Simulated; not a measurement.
**Iron, diamond: HSE06 after PBE**

How do the levels change when part of the exchange is made exact, and what does it cost? Spin polarisation is left out. The cell comes from an earlier PBE relaxation. Exact exchange is dear, so the k-mesh is coarse, and PBE is run on the same mesh for comparison.

Computed with an electronic-structure code (DFT, plane waves (420 eV) with PBE-made PAW files, scalar-relativistic; functionals as named at each step, unless a step says otherwise).

### Step 1. The structure to begin with

The structure is cubic, space group Fd-3m (No. 227). The conventional cell has a = 4.876 Å, b = 4.876 Å, c = 4.876 Å, α = 90.00°, β = 90.00°, γ = 90.00°. Fe (site symmetry -43m) is surrounded by 4 Fe at 2.11 Å.

As a file:

```
CELL_PARAMETERS angstrom
0.00000 2.43780 2.43780
2.43780 0.00000 2.43780
2.43780 2.43780 0.00000
ATOMIC_POSITIONS crystal
Fe 0.12500 0.12500 0.12500
Fe 0.87500 0.87500 0.87500
```

### Step 2. PBE, coarse mesh

The run with PBE.

input.yaml

```yaml
crystal:
  lattice:
    - [0.0, 2.4377993896, 2.4377993896]
    - [2.4377993896, 0.0, 2.4377993896]
    - [2.4377993896, 2.4377993896, 0.0]
  atoms:
    - { symbol: Fe, position: [0.125, 0.125, 0.125] }
    - { symbol: Fe, position: [0.875, 0.875, 0.875] }
hamiltonian:
  xc: pbe
  pseudopotentials:
    kind: paw
    paw:
      Fe: "pseudopotentials/Fe.paw"
basis:
  ecutwfc: 420
  fft_grid_basis: typed
kpoints:
  mp_grid: { grid: [6, 6, 6], shift: [0, 0, 0] }
magnetization:
  spin_polarized: false
scf:
  occupations: { method: fermi_dirac, width: 0.1 }
```

Launch:

```console
dft run input.yaml --threads 4 --pin off --max-ram 8192MiB --backend cpu --events-out ev --progress --plain --runs-dir out
```

Output, cut to the lines that bear on the results:

```text
Warning: RAYON_NUM_THREADS=4 ignored (pool sized by the plan → 4); use --threads N
[...]
Pseudopotentials: kind: paw
Pseudopotential: Fe, paw, valence charge 16, recommended cutoff 420 eV (normal), <dir>
Functional definition: PBE
[...]
Crystal: 2 atoms, lattice volume = 28.975 Å³
Basis set: ecut = 420 eV, 537 PW (Γ)
Bands: 20, of which v1, the nominal top of the filled ones, is band 16 counted from 1 (15 counted from 0)
Symmetry: 48 space group operations
Space group: Fd-3m (ITA 227), of the structure as read, at distance tolerance 3.1e-5 Å
k-points: 16 of 216
[...]
SCF iter   1: F=—  HF=-8958.468479 eV  |F-HF|=—  |Δ(HF+E_count)|=         —  Δρ=1.33e-2  dr2=3.47e-2  ethr=1.77e-3  ⟨swp⟩=4.4  Hψ=1226  notcnv=0
[...]
SCF iter   7: F=-8958.462790 eV  HF=-8958.462790 eV  |F-HF|=1.06e-10  |Δ(HF+E_count)|=   7.77e-8  Δρ=9.40e-6  dr2=1.67e-8  ethr=3.13e-10  ⟨swp⟩=2.9  Hψ=738  notcnv=0
[...]
SCF converged after 7 iterations
Free energy (F): -8958.462790 eV
[...]
E sigma→0 (E₀):  -8958.417198 eV
Entropy (-TS):   -0.091184 eV (-45.592 meV/atom)
Fermi energy:    13.562587 eV
[...]
```

It took 0.27 s on 4 threads of Arm Neoverse V1, shared host; peak memory 0.26 GiB.

### Step 3. HSE06 on the coarse mesh

The run with HSE06.

Edit input.yaml of step 2 so:

```diff
@@ -9,3 +9,3 @@
 hamiltonian:
-  xc: pbe
+  xc: hse06
   pseudopotentials:
```

Launch:

```console
dft run input.yaml --threads 4 --pin off --max-ram 8192MiB --backend cpu --events-out ev --progress --plain --runs-dir out
```

Output, cut to the lines that bear on the results:

```text
Warning: RAYON_NUM_THREADS=4 ignored (pool sized by the plan → 4); use --threads N
[...]
[... 2 set-up lines as earlier in the session ...]
Functional definition: HSE06
[...]
Crystal: 2 atoms, lattice volume = 28.975 Å³
Basis set: ecut = 420 eV, 537 PW (Γ)
Bands: 20, of which v1, the nominal top of the filled ones, is band 16 counted from 1 (15 counted from 0)
[... 2 set-up lines as earlier in the session ...]
k-points: 16 of 216
[...]
SCF iter   1: F=—  HF=-8958.470200 eV  |F-HF|=—  |Δ(HF+E_count)|=         —  Δρ=1.23e-2  dr2=2.95e-2  ethr=1.77e-3  ⟨swp⟩=5.6  Hψ=1373  notcnv=0
[...]
Frozen-core exchange: fock
[...]
SCF 2 stopped early in 9 iterations: F = -8951.956430 eV  dr2 = 3.42e-5
hybrid outer 1: dexx = +3.710e-2 eV, tail = 3.80e-4 eV
[...]
Frozen-core exchange: fock
[...]
hybrid SCF converged: 3 outer / 21 inner (+9 warm-up), last move |dexx| = 9.67e-6 eV, tail = 1.58e-7 eV
Stability not checked: this state was not tested for a lower state beside it, because the functional holds exact exchange (a hybrid, or Hartree-Fock), whose exchange loop this test does not read (fock_operator; see scf.lower_state_search)
Free energy (F): -8951.955393 eV
Frozen-core exchange: fock
[...]
E sigma→0 (E₀):  -8951.921687 eV
Entropy (-TS):   -0.067412 eV (-33.706 meV/atom)
Fermi energy:    13.201541 eV
[...]
--- Band table (eV; the first three rows and the last of 16) ---
  k-point 0: bands = ["-79.4380", "-79.0208", "-43.9922", "-43.9922", "-43.9922", "-43.3271", "-43.3271", "-43.3271", "5.7651", "9.5764", "9.5764", "9.9635", "9.9635", "9.9635", "12.7415", "12.7415", "12.7415", "14.8071", "14.8071"]
[...]
  guard bands above this table: 1 of the run's 20 bands, where the rule asks 2: the bands that hold charge and the lowest empty level above them stay in the table. The solve was not asked for them (output.publish_guard_bands: true or output.eigenvalues: true publishes all)
```

Run time: 4.8 s. Hardware: 4 threads of Arm Neoverse V1, shared host; peak memory 0.81 GiB.

### Step 4. Side by side

```tsv
functional	gap on the mesh	Fermi energy (eV)	SCF cycles	exchange loops	CPU time
PBE	none (levels filled in part)	13.563	7	-	0.64 s
HSE06	none (levels filled in part)	13.202	30	3	15 s
```

### Step 5. Results

```
                         quantity                         value
                         PBE: gap  none (levels filled in part)
                       HSE06: gap  none (levels filled in part)
HSE06: SCF cycles, exchange loops                         30, 3
 HSE06: CPU time over that of PBE                            24
```

In words: Neither PBE nor HSE06 shows a clean gap on this mesh. HSE06 cost 24 times the CPU time of PBE. The exchange operator of HSE06 was renewed in 3 outer loops. The total energies in the logs cannot be compared from one functional to another.
